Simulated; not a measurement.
# Ti2Al3Ni: a trial structure relaxed, part 2 of 2

Where does this trial cell of Ti2Al3Ni go when cell and atoms are let free?

DFT PBE, scalar-relativistic, plane waves, PAW. Earlier steps stand in the parts before.

## (4) Relaxation on the finer mesh

The end of the coarse run is made exact in the group found at a tolerance of 0.06 Å and reduced to its primitive cell. The moments had died out, so spin is switched off.

The input, input.yaml:

```yaml
crystal:
  lattice:
    - [2.832008511, 0.0, 0.0]
    - [0.0, 2.832008511, 0.0]
    - [0.0, 0.0, 11.0901417691]
  atoms:
    - { symbol: Ti, position: [0.0, 0.0, 0.8144931095] }
    - { symbol: Ti, position: [0.0, 0.0, 0.1855068905] }
    - { symbol: Al, position: [0.5, 0.5, 0.0] }
    - { symbol: Al, position: [0.5, 0.5, 0.3649395512] }
    - { symbol: Al, position: [0.5, 0.5, 0.6350604488] }
    - { symbol: Ni, position: [0.0, 0.0, 0.5] }
basis:
  ecutwfc: 420
kpoints:
  mp_grid: { grid: [14, 14, 4] }
hamiltonian:
  xc: pbe
scf:
  occupations: { method: gaussian, width: 0.1 }
output:
  forces: true
  stress: true
  eigenvalues: true
  write_density: true
  write_potential: true
  elf: true
  volumetric_format: npy
relax:
  adjacent_minimum: "off"
  f_tol: 0.01
  max_steps: 80
  cell: { stress_tol: 0.05 }
```

Run with:

```bash
$ dft run input.yaml --threads 1 --pin off --max-ram 2560MiB --backend cpu --events-out ev --progress --plain --runs-dir out
```

What it wrote:

```text
Warning: RAYON_NUM_THREADS=1 ignored (pool sized by the plan → 1); use --threads N
Engine: dft, x86_64-unknown-linux-gnu
Pseudopotentials: kind: paw
Pseudopotential: Ti, paw, valence charge 12, recommended cutoff 420 eV (normal), Ti.paw
Pseudopotential: Al, paw, valence charge 3, recommended cutoff 420 eV (normal), Al.paw
Pseudopotential: Ni, paw, valence charge 18, recommended cutoff 420 eV (normal), Ni.paw
Functional definition: PBE
  parameter kappa = 0.804
  parameter beta = 0.06672455060314922
  exchange = pbe_x(kappa = kappa, mu = beta*pi^2/3)
  correlation = pbe_c(beta = beta)
Crystal: 6 atoms, lattice volume = 88.946 Å³
Basis set: ecut = 420 eV, 1769 PW (Γ), exchange–correlation on 40×40×150 points (8 copies of the dense FFT grid, shifted against one another)
Bands: 32, of which v1, the nominal top of the filled ones, is band 26 counted from 1 (25 counted from 0)
Symmetry: 16 space group operations
Space group: P4/mmm (ITA 123), of the structure as read, at distance tolerance 4.5e-5 Å
k-points: 108 of 784
Non-local potential: Ti, projectors of the file, l = 0: 3, l = 1: 2, l = 2: 3, l = 3: 1
Non-local potential: Al, projectors of the file, l = 0: 2, l = 1: 2, l = 2: 1
Non-local potential: Ni, projectors of the file, l = 0: 3, l = 1: 2, l = 2: 3, l = 3: 1
PAW form: soft (Blöchl's): semilocal exchange-correlation on the pseudo side does not see the compensation charge
PAW one-centre angular grid: Ti, 590 points (default); XC on 64 Gauss nodes
PAW one-centre angular grid: Al, 110 points (default); XC on 64 Gauss nodes
PAW one-centre angular grid: Ni, 590 points (default); XC on 64 Gauss nodes
Initial density: superposition of atomic densities (neutral atoms: chi_scale 0, normalization atom), corrected by the library's trained network
Initial wavefunctions: pseudopotential atomic-orbital guess
Functional: x = pbe(κ = 0.804, μ = 0.2195149727645171), c = pbe(β = 0.06672455060314922)
SCF iter   1: F=—  HF=-12454.594968 eV  |F-HF|=—  |Δ(HF+E_count)|=         —  Δρ=1.07e-2  dr2=4.11e-1  ethr=1.77e-3  ⟨swp⟩=6.6  Hψ=14496  notcnv=0
preconditioner: auto → Kerker (q_TF=auto, 2.487 Å⁻¹)  [metal: Δε(μ)=0.008 eV  Ē_g=4.373 eV  σ=0.100 eV  W_gap=0.05  n_scr=20 (ndim 8)  ℏωp=20.5 eV  f_vac=0.000  D(μ)=3.00/eV (n_scr^D=20)]
SCF iter   2: F=—  HF=-12454.584439 eV  |F-HF|=—  |Δ(HF+E_count)|=   1.05e-2  Δρ=4.99e-3  dr2=1.35e-1  ethr=8.06e-4  ⟨swp⟩=1.0  Hψ=4322  notcnv=0
SCF iter   3: F=—  HF=-12454.578909 eV  |F-HF|=—  |Δ(HF+E_count)|=   5.53e-3  Δρ=8.76e-4  dr2=8.02e-3  ethr=2.65e-4  ⟨swp⟩=1.1  Hψ=3332  notcnv=0  defer=6
SCF iter   4: F=—  HF=-12454.578472 eV  |F-HF|=—  |Δ(HF+E_count)|=   4.37e-4  Δρ=4.38e-4  dr2=2.30e-4  ethr=1.57e-5  ⟨swp⟩=1.2  Hψ=3348  notcnv=0  defer=6
SCF iter   5: F=—  HF=-12454.578451 eV  |F-HF|=—  |Δ(HF+E_count)|=   2.09e-5  Δρ=4.53e-4  dr2=1.64e-4  ethr=4.52e-7  ⟨swp⟩=2.0  Hψ=4741  notcnv=0  defer=6
SCF iter   6: F=—  HF=-12454.578437 eV  |F-HF|=—  |Δ(HF+E_count)|=   1.37e-5  Δρ=5.70e-5  dr2=3.86e-6  ethr=3.21e-7  ⟨swp⟩=2.0  Hψ=4101  notcnv=0  defer=6
SCF iter   7: F=—  HF=-12454.578609 eV  |F-HF|=—  |Δ(HF+E_count)|=   1.72e-4  Δρ=1.61e-5  dr2=2.31e-7  ethr=7.57e-9  ⟨swp⟩=2.0  Hψ=5253  notcnv=0  defer=12
SCF iter   8: F=-12454.578609 eV  HF=-12454.578609 eV  |F-HF|=1.87e-8  |Δ(HF+E_count)|=   3.02e-8  Δρ=4.55e-6  dr2=2.86e-8  ethr=1.96e-10  ⟨swp⟩=11.6  Hψ=22932  notcnv=0
SCF 1 converged in 8 iterations: F = -12454.578609 eV  dr2 = 2.86e-8
relax step   1: F+E_penalty+E_count = -12454.57860888 eV  Δ(F+E_penalty+E_count) = +0.000e0 eV  max|allowed force component| = 1.027e-1 eV/Å  Δτ_max = 0.0000 Å  P = +0.110 GPa  Ω = 88.946 Å³  (8 SCF iters, dr2 threshold 1.00e-7 eV, accepted)
Crystal: 6 atoms, lattice volume = 89.009 Å³
Basis set: ecut = 420 eV, 1753 PW (Γ), exchange–correlation on 40×40×150 points (8 copies of the dense FFT grid, shifted against one another)
Initial density: handed on by an earlier stage of this run
Initial wavefunctions: those handed on with the density
iter 1 solved again at ethr=7.28e-5 eV; its pass at ethr=3.10e-3 eV (dr2=3.71e-2 eV) is discarded
SCF iter   1: F=—  HF=-12454.586734 eV  |F-HF|=—  |Δ(HF+E_count)|=         —  Δρ=2.35e-3  dr2=3.78e-2  ethr=7.28e-5  ⟨swp⟩=1.2  Hψ=14387  notcnv=0
preconditioner: auto → Kerker (q_TF=auto, 2.486 Å⁻¹)  [metal: Δε(μ)=0.036 eV  Ē_g=4.448 eV  σ=0.100 eV  W_gap=0.20  n_scr=20 (ndim 8)  ℏωp=20.5 eV  f_vac=0.000  D(μ)=3.29/eV (n_scr^D=28)]
SCF iter   2: F=—  HF=-12454.584046 eV  |F-HF|=—  |Δ(HF+E_count)|=   2.69e-3  Δρ=1.42e-3  dr2=1.84e-2  ethr=7.28e-5  ⟨swp⟩=1.0  Hψ=3456  notcnv=0
SCF iter   3: F=—  HF=-12454.581964 eV  |F-HF|=—  |Δ(HF+E_count)|=   2.08e-3  Δρ=7.25e-4  dr2=4.54e-4  ethr=3.60e-5  ⟨swp⟩=2.0  Hψ=4118  notcnv=0
SCF iter   4: F=—  HF=-12454.582021 eV  |F-HF|=—  |Δ(HF+E_count)|=   5.73e-5  Δρ=3.31e-4  dr2=2.11e-4  ethr=8.91e-7  ⟨swp⟩=2.0  Hψ=5399  notcnv=0
SCF iter   5: F=—  HF=-12454.582009 eV  |F-HF|=—  |Δ(HF+E_count)|=   1.28e-5  Δρ=9.33e-5  dr2=2.37e-5  ethr=4.13e-7  ⟨swp⟩=1.0  Hψ=3456  notcnv=0
SCF iter   6: F=—  HF=-12454.582007 eV  |F-HF|=—  |Δ(HF+E_count)|=   1.91e-6  Δρ=1.72e-5  dr2=7.38e-7  ethr=4.65e-8  ⟨swp⟩=1.0  Hψ=3456  notcnv=0
SCF iter   7: F=-12454.582007 eV  HF=-12454.582007 eV  |F-HF|=9.90e-9  |Δ(HF+E_count)|=   7.73e-8  Δρ=3.36e-6  dr2=1.60e-8  ethr=1.18e-9  ⟨swp⟩=8.6  Hψ=22223  notcnv=0
SCF 2 converged in 7 iterations: F = -12454.582007 eV  dr2 = 1.60e-8
relax step   2: F+E_penalty+E_count = -12454.58200653 eV  Δ(F+E_penalty+E_count) = -3.398e-3 eV  max|allowed force component| = 2.534e-2 eV/Å  Δτ_max = 0.0230 Å  P = -0.043 GPa  Ω = 89.009 Å³  energy of the carried Pulay correction = -1.909e-5 eV  (7 SCF iters, dr2 threshold 6.00e-7 eV, accepted)
Crystal: 6 atoms, lattice volume = 89.043 Å³
iter 1 solved again at ethr=9.91e-6 eV; its pass at ethr=3.10e-3 eV (dr2=5.05e-3 eV) is discarded
SCF iter   1: F=—  HF=-12454.582464 eV  |F-HF|=—  |Δ(HF+E_count)|=         —  Δρ=8.97e-4  dr2=5.06e-3  ethr=9.91e-6  ⟨swp⟩=1.0  Hψ=13534  notcnv=0
preconditioner: auto → Kerker (q_TF=auto, 2.486 Å⁻¹)  [metal: Δε(μ)=0.015 eV  Ē_g=4.458 eV  σ=0.100 eV  W_gap=0.08  n_scr=20 (ndim 8)  ℏωp=20.4 eV  f_vac=0.000  D(μ)=3.23/eV (n_scr^D=28)]
SCF iter   2: F=—  HF=-12454.582307 eV  |F-HF|=—  |Δ(HF+E_count)|=   1.57e-4  Δρ=4.05e-4  dr2=2.04e-3  ethr=9.91e-6  ⟨swp⟩=1.0  Hψ=3456  notcnv=0
SCF iter   3: F=—  HF=-12454.582177 eV  |F-HF|=—  |Δ(HF+E_count)|=   1.30e-4  Δρ=3.09e-4  dr2=2.03e-4  ethr=4.00e-6  ⟨swp⟩=1.2  Hψ=3492  notcnv=0
SCF iter   4: F=—  HF=-12454.582163 eV  |F-HF|=—  |Δ(HF+E_count)|=   1.46e-5  Δρ=9.69e-5  dr2=6.87e-6  ethr=3.98e-7  ⟨swp⟩=1.6  Hψ=3721  notcnv=0
SCF iter   5: F=—  HF=-12454.582287 eV  |F-HF|=—  |Δ(HF+E_count)|=   1.25e-4  Δρ=2.41e-5  dr2=7.46e-7  ethr=1.35e-8  ⟨swp⟩=2.0  Hψ=5612  notcnv=0
SCF iter   6: F=-12454.582287 eV  HF=-12454.582287 eV  |F-HF|=6.36e-8  |Δ(HF+E_count)|=   9.69e-8  Δρ=6.38e-6  dr2=7.58e-8  ethr=2.00e-10  ⟨swp⟩=9.0  Hψ=22860  notcnv=0
SCF 3 converged in 6 iterations: F = -12454.582287 eV  dr2 = 7.58e-8
relax step   3: F+E_penalty+E_count = -12454.58228723 eV  Δ(F+E_penalty+E_count) = -2.807e-4 eV  max|allowed force component| = 8.117e-3 eV/Å  Δτ_max = 0.0052 Å  P = -0.071 GPa  Ω = 89.043 Å³  energy of the carried Pulay correction = -2.933e-5 eV  (6 SCF iters, dr2 threshold 1.02e-7 eV, accepted)
Crystal: 6 atoms, lattice volume = 88.983 Å³
Basis set: ecut = 420 eV, 1745 PW (Γ), exchange–correlation on 40×40×150 points (8 copies of the dense FFT grid, shifted against one another)
iter 1 solved again at ethr=1.52e-8 eV; its pass at ethr=3.10e-3 eV (dr2=7.76e-6 eV) is discarded
SCF iter   1: F=—  HF=-12454.582200 eV  |F-HF|=—  |Δ(HF+E_count)|=         —  Δρ=1.00e-4  dr2=6.42e-6  ethr=1.52e-8  ⟨swp⟩=2.0  Hψ=16652  notcnv=0
preconditioner: auto → Kerker (q_TF=auto, 2.487 Å⁻¹)  [metal: Δε(μ)=0.010 eV  Ē_g=4.455 eV  σ=0.100 eV  W_gap=0.06  n_scr=20 (ndim 8)  ℏωp=20.5 eV  f_vac=0.000  D(μ)=3.23/eV (n_scr^D=28)]
SCF iter   2: F=—  HF=-12454.582324 eV  |F-HF|=—  |Δ(HF+E_count)|=   1.25e-4  Δρ=2.84e-5  dr2=2.04e-6  ethr=1.26e-8  ⟨swp⟩=2.0  Hψ=4429  notcnv=0
SCF iter   3: F=—  HF=-12454.582324 eV  |F-HF|=—  |Δ(HF+E_count)|=   1.68e-7  Δρ=1.53e-5  dr2=8.90e-7  ethr=4.00e-9  ⟨swp⟩=1.0  Hψ=3456  notcnv=0
SCF iter   4: F=—  HF=-12454.582324 eV  |F-HF|=—  |Δ(HF+E_count)|=   8.20e-8  Δρ=1.41e-5  dr2=2.61e-7  ethr=1.74e-9  ⟨swp⟩=2.1  Hψ=4105  notcnv=0
iter 5 did not close the SCF: its close was put off for the readings that it lacked (scf_convergence_deferred on its scf_iter line)
SCF iter   5: F=-12454.582324 eV  HF=-12454.582324 eV  |F-HF|=2.18e-9  |Δ(HF+E_count)|=   1.74e-8  Δρ=1.94e-6  dr2=3.38e-9  ethr=5.12e-10  ⟨swp⟩=1.9  Hψ=3798  notcnv=0
SCF iter   6: F=-12454.582324 eV  HF=-12454.582324 eV  |F-HF|=1.49e-10  |Δ(HF+E_count)|=  3.95e-10  Δρ=6.43e-7  dr2=1.90e-10  ethr=6.63e-12  ⟨swp⟩=5.0  Hψ=18312  notcnv=0
SCF 4 converged in 6 iterations: F = -12454.582324 eV  dr2 = 1.90e-10
relax step   4: F+E_penalty+E_count = -12454.58232415 eV  Δ(F+E_penalty+E_count) = -3.693e-5 eV  max|allowed force component| = 2.967e-4 eV/Å  Δτ_max = 0.0009 Å  P = +0.019 GPa  Ω = 88.983 Å³  energy of the carried Pulay correction = -1.116e-5 eV  (6 SCF iters, dr2 threshold 1.93e-8 eV, accepted)
Initial wavefunctions: pseudopotential atomic-orbital guess (no wavefunctions were taken with the density)
iter 1 solved again at ethr=8.94e-7 eV; its pass at ethr=3.10e-3 eV (dr2=4.56e-4 eV) is discarded
SCF iter   1: F=—  HF=-12454.582173 eV  |F-HF|=—  |Δ(HF+E_count)|=         —  Δρ=1.60e-4  dr2=4.80e-7  ethr=8.94e-7  ⟨swp⟩=2.3  Hψ=21633  notcnv=0
eigensolver tolerance schedule: the retry pair's looser diagonalisation over-reported the residual by 948.96 of it (diagonalisation noise at 0.38 of the residual, at the tolerance the schedule requests for it); recorded, not acted on — ethr = c·dr2/N_el stays at c = 1.0e-1
preconditioner: auto → Kerker (q_TF=auto, 2.487 Å⁻¹)  [metal: Δε(μ)=0.011 eV  Ē_g=4.455 eV  σ=0.100 eV  W_gap=0.06  n_scr=20 (ndim 8)  ℏωp=20.5 eV  f_vac=0.000  D(μ)=3.23/eV (n_scr^D=28)]
SCF iter   2: F=—  HF=-12454.582331 eV  |F-HF|=—  |Δ(HF+E_count)|=   1.58e-4  Δρ=8.09e-5  dr2=1.23e-7  ethr=9.41e-10  ⟨swp⟩=2.0  Hψ=6002  notcnv=0
SCF iter   3: F=—  HF=-12454.582342 eV  |F-HF|=—  |Δ(HF+E_count)|=   1.13e-5  Δρ=2.44e-6  dr2=1.36e-9  ethr=2.41e-10  ⟨swp⟩=1.0  Hψ=3456  notcnv=0
SCF iter   4: F=—  HF=-12454.582342 eV  |F-HF|=—  |Δ(HF+E_count)|=   7.47e-9  Δρ=4.08e-7  dr2=1.32e-10  ethr=2.67e-12  ⟨swp⟩=2.1  Hψ=4955  notcnv=0
iter 5 did not close the SCF: its close was put off for the readings that it lacked (scf_convergence_deferred on its scf_iter line)
SCF iter   5: F=-12454.582342 eV  HF=-12454.582342 eV  |F-HF|=3.09e-11  |Δ(HF+E_count)|=  4.55e-11  Δρ=2.45e-7  dr2=5.56e-11  ethr=1.00e-12  ⟨swp⟩=1.0  Hψ=3456  notcnv=0
iter 6 did not close the SCF: its close was put off for the readings that it lacked (scf_convergence_deferred on its scf_iter line)
SCF iter   6: F=-12454.582342 eV  HF=-12454.582342 eV  |F-HF|=1.46e-11  |Δ(HF+E_count)|=  3.64e-12  Δρ=1.12e-7  dr2=1.62e-11  ethr=1.00e-12  ⟨swp⟩=1.0  Hψ=3456  notcnv=0
iter 7 did not close the SCF: its close was put off for the readings that it lacked (scf_convergence_deferred on its scf_iter line)
SCF iter   7: F=-12454.582342 eV  HF=-12454.582342 eV  |F-HF|=7.28e-12  |Δ(HF+E_count)|=  1.82e-12  Δρ=2.66e-8  dr2=2.66e-12  ethr=1.00e-12  ⟨swp⟩=1.0  Hψ=3456  notcnv=0
iter 8 did not close the SCF: its close was put off for the readings that it lacked (scf_convergence_deferred on its scf_iter line)
SCF iter   8: F=-12454.582342 eV  HF=-12454.582342 eV  |F-HF|=5.46e-12  |Δ(HF+E_count)|=  3.64e-12  Δρ=1.20e-8  dr2=3.03e-13  ethr=1.00e-12  ⟨swp⟩=1.0  Hψ=3456  notcnv=0
SCF iter   9: F=-12454.582342 eV  HF=-12454.582342 eV  |F-HF|=3.64e-12  |Δ(HF+E_count)|=  1.82e-12  Δρ=4.76e-9  dr2=2.02e-14  ethr=1.00e-12  ⟨swp⟩=3.1  Hψ=12515  notcnv=0
SCF 5 converged in 9 iterations: F = -12454.582342 eV  dr2 = 2.02e-14
relax step   5: F+E_penalty+E_count = -12454.58234200 eV  Δ(F+E_penalty+E_count) = -1.785e-5 eV  max|allowed force component| = 3.097e-4 eV/Å  Δτ_max = 0.0000 Å  P = +0.020 GPa  Ω = 88.983 Å³  stress off target by 2.08e-2 GPa  SCF on the basis re-selected at this cell (its energy is not comparable with the rows above)  (9 SCF iters)
basis re-selected at this cell: Δ(F+E_penalty+E_count) = -1.785e-5 eV, ΔP = +0.001 GPa vs the last step (what re-selecting the basis moved, of the pressure what is left beyond the Pulay correction that the steps carried, after the strain that the cell walked since its last selection, with what the two solves' SCF thresholds leave and, on support functions, any second-order correction that the steps lacked; it is no measure of the basis error at this ecutwfc). This SCF's stress stands 2.08e-2 GPa from its target on what of the cell is left free (relax.cell.stress_tol is 5.00e-2 GPa) and its largest allowed force component is 3.10e-4 eV/Å (relax.f_tol is 1.00e-2 eV/Å): within both
SCF converged after 9 iterations
Free energy (F): -12454.582342 eV
Harris-Foulkes:  -12454.582342 eV  (|F-HF|=3.64e-12)
Internal energy: -12454.566187 eV  (E = F + TS)
E sigma→0 (E₀):  -12454.574265 eV
Entropy (-TS):   -0.016155 eV (-2.692 meV/atom)
Fermi energy:    11.772351 eV
--- Per-component energies (eV) ---
  E_band       = -688.430080
  E_kinetic    = 903.551690
  E_local      = -7832.070676  (includes V_loc(G=0)·N_el)
  E_nonlocal   = 685.868019
  E_hartree    = 3441.696207
  E_xc         = -401.664770
  E_vxc        = -443.725199  (∫ρ·V_xc dr)
  E_paw        = -5131.366609  (= ΣΔE_a)
  E_vpaw       = -885.447057  (= ΣTr[D̂ρ^β])
  E_aug_tail   = 0.000735  (compensation charges beyond the density's cutoff)
  E_ewald      = -4120.580784
  E_smearing   = -0.016155  (= −TS)
  E_closure    = 0.000000  (closes the sum)
  Σ components = -12454.582342   (vs F -12454.582342, Δ=0.00e0)
--- Forces (eV/Å), atoms counted from 1 ---
  atom   1  Ti     0.00000000     0.00000000     0.00030969
  atom   2  Ti     0.00000000     0.00000000    -0.00030969
  atom   3  Al     0.00000000     0.00000000     0.00000000
  atom   4  Al     0.00000000     0.00000000     0.00023326
  atom   5  Al    -0.00000000     0.00000000    -0.00023326
  atom   6  Ni     0.00000000    -0.00000000     0.00000000
  max |Σ_I F_I| component: 5.42e-20 eV/Å
--- Stress (GPa, compression-positive) ---
        0.020839       0.000000       0.000000
        0.000000       0.020839       0.000000
        0.000000       0.000000       0.018914
  P = ⅓ Tr σ = 0.0202 GPa (0.202 kbar)
--- Band table (eV; the first three rows and the last of 108) ---
  k-point 0: bands = ["-91.5161", "-51.9553", "-51.9015", "-51.9015", "-44.8391", "-44.8388", "-21.2622", "-21.2533", "-20.8157", "-20.8157", "-20.8155", "-20.8155", "1.5994", "3.3631", "3.7292", "6.9402", "7.6488", "8.8037", "9.3421", "9.9260", "9.9260", "10.3916", "10.9736", "11.0565", "11.5723", "12.0458", "13.3686", "13.5666", "13.5666", "13.7748", "13.7748", "15.0104"]
  k-point 1: bands = ["-91.5161", "-51.9553", "-51.9015", "-51.9015", "-44.8391", "-44.8388", "-21.2621", "-21.2533", "-20.8157", "-20.8157", "-20.8155", "-20.8155", "1.6159", "3.1227", "4.0702", "6.4489", "8.1418", "8.8037", "9.3344", "9.9260", "9.9260", "10.3916", "10.9702", "11.0599", "11.3082", "12.1866", "13.3346", "13.5767", "13.5767", "13.7632", "13.7632", "15.0104"]
  k-point 2: bands = ["-91.5161", "-51.9553", "-51.9015", "-51.9015", "-44.8391", "-44.8388", "-21.2621", "-21.2533", "-20.8157", "-20.8157", "-20.8154", "-20.8154", "1.6335", "2.9851", "4.3404", "6.0917", "8.4931", "8.8037", "9.3198", "9.9260", "9.9260", "10.3916", "10.9672", "11.0631", "11.0795", "12.2742", "13.3014", "13.5882", "13.5882", "13.7502", "13.7502", "15.0104"]
  k-point 107: bands = ["-91.5127", "-51.9508", "-51.9256", "-51.9256", "-44.7331", "-44.7328", "-21.2014", "-21.2014", "-21.2007", "-21.2007", "-21.1527", "-21.1472", "7.1039", "8.3157", "8.3157", "8.6696", "9.0975", "9.4803", "9.5464", "9.5464", "9.9282", "9.9282", "10.8886", "11.5707", "12.0162", "12.0162", "12.3459", "12.3459", "12.7489", "13.7520", "14.2161", "14.5916"]
--- Relaxed structure (4 steps of the walk, 4 accepted, 1 SCFs on fresh bases) ---
  F+E_penalty+E_count = -12454.58234200 eV   max|allowed force component| = 3.097e-4 eV/Å   (the final SCF, on the basis selected at the relaxed cell)
  cell:  # Å, volume = 88.9828 Å³
    - [2.842437308341971, -3.0546841612401893e-35, 0.0]
    - [-3.0546841612401893e-35, 2.842437308341971, 0.0]
    - [0.0, 0.0, 11.0134683996609]
  atoms:
    - { symbol: Ti, position: [1.1706206113442963e-34, 5.2465409396482246e-36, 0.8160506658140553] }
    - { symbol: Ti, position: [1.5106495937620038e-34, 3.91166153601621e-35, 0.18394933418594459] }
    - { symbol: Al, position: [0.5, 0.5, -1.1405648015165749e-20] }
    - { symbol: Al, position: [0.5, 0.5, 0.3653377983415455] }
    - { symbol: Al, position: [0.5, 0.5, 0.6346622016584546] }
    - { symbol: Ni, position: [-5.927484396625354e-34, 5.7778362246758936e-36, 0.5] }
```

Run time: 3.2 min. Hardware: 1 thread of Intel Xeon at 2.50GHz (Skylake/Cascade Lake), shared host; peak memory 0.57 GiB.

The steps of the relaxation:

| step | energy from step 1 (eV/cell) | largest force component (eV/Å) | pressure (GPa) | volume (Å³) |
| --- | --- | --- | --- | --- |
| 1 | 0.0000 | 0.1027 | 0.11 | 88.95 |
| 2 | -0.0034 | 0.0253 | -0.04 | 89.01 |
| 3 | -0.0037 | 0.0081 | -0.07 | 89.04 |
| 4 | -0.0037 | 0.0003 | 0.02 | 88.98 |
| 5 | -0.0037 | 0.0003 | 0.02 | 88.98 |

Step 1 is the start. Step 5 repeats the geometry before it on a plane-wave basis chosen anew for that cell, so its energy need not be comparable with the rows above.

|  | before | after | change |
| --- | --- | --- | --- |
| a (Å) | 2.832 | 2.842 | +0.4 % |
| b (Å) | 2.832 | 2.842 | +0.4 % |
| c (Å) | 11.090 | 11.013 | -0.7 % |
| volume (Å³/atom) | 14.82 | 14.83 | 0.0 % |
| shortest distance (Å) | 2.501 | 2.498 | -0.1 % |
| space group (0.01 Å) | P4/mmm | P4/mmm | same |

The run keeps the 16 symmetry operations of the start, so it could not have lowered the symmetry.

Density in a lattice plane of the grid's cell (edges 2.84 and 11.01 Å, at 0.000 of the third edge), which holds Ti and Ni.

Values in e/Å³, 12 rows by 6 columns:
```
 0.22  0.19  0.19  0.20  0.19  0.19
 9.57  5.16  0.47  0.22  0.47  5.16
 1.65  0.70  0.24  0.21  0.24  0.70
 0.15  0.16  0.20  0.21  0.20  0.16
 0.65  0.41  0.26  0.23  0.26  0.41
60.75 11.09  0.49  0.25  0.49 11.09
 0.65  0.41  0.26  0.23  0.26  0.41
 0.15  0.16  0.20  0.21  0.20  0.16
 1.65  0.70  0.24  0.21  0.24  0.70
 9.57  5.16  0.47  0.22  0.47  5.16
 0.22  0.19  0.19  0.20  0.19  0.19
 0.13  0.15  0.19  0.22  0.19  0.15
```
Columns run along the first of these edges and rows up along the second, over one cell in 6 and 12 even steps from the bottom left corner. Atoms in the plane (fractional): Ti at (0.00, 0.82), Ti at (0.00, 0.18), Ni at (1.00, 0.50).

ELF in the same plane.

Ten even steps from ' ' (0.09) to '@' (0.73):
```
..--##%%##--
::  ::##::  
++%%..--..%%
  %%::--::%%
**--..**..--
  ..**%%**..
==++##%%##++
..::++##++::
--::::==::::
@@==..--..==
--::::==::::
..::++##++::
==++##%%##++
  ..**%%**..
**--..**..--
  %%::--::%%
++%%..--..%%
::  ::##::  
..--##%%##--
==++%%@@%%++
```
Columns run along the first of these edges and rows up along the second, over one cell in 6 and 20 even steps from the bottom left corner. Atoms in the plane (fractional): Ti at (0.00, 0.82), Ti at (0.00, 0.18), Ni at (1.00, 0.50).

Both are smooth fields of the valence electrons: close to the nuclei they are not physical.

Maxima of ELF outside the ion cores: 0.76 beside Al, off the lines to its neighbours, 1.2 Å from Al; 0.69 on the Al–Al line, 1.4 Å from Al.

## (5) What came out

The summary covers parts 1 to 2. Changes of volume or cell count from the first structure of part 1.

| quantity | value |
| --- | --- |
| symmetry at the end (tolerance 0.05 Å) | space group P4/mmm (No. 123) |
| conventional cell | a = 2.842 Å, b = 2.842 Å, c = 11.013 Å, α = 90.00°, β = 90.00°, γ = 90.00° |
| volume | 14.83 Å³/atom |
| energy over the elements | -0.50 eV/atom |
| gap on the mesh | none (metal) |

In words: The space group P4/mmm (No. 123) is kept, and the volume per atom grows by 4.1 % from the first guess. A negative formation energy is needed for stability but isn't enough; other structures and compounds were not set against it here. No finished test with a distortion of lower symmetry is shown, so the end may be a saddle point. A spin-polarised run here lost its starting moments, which speaks against magnetism, though one start doesn't rule it out. Other magnetic orders were not searched.
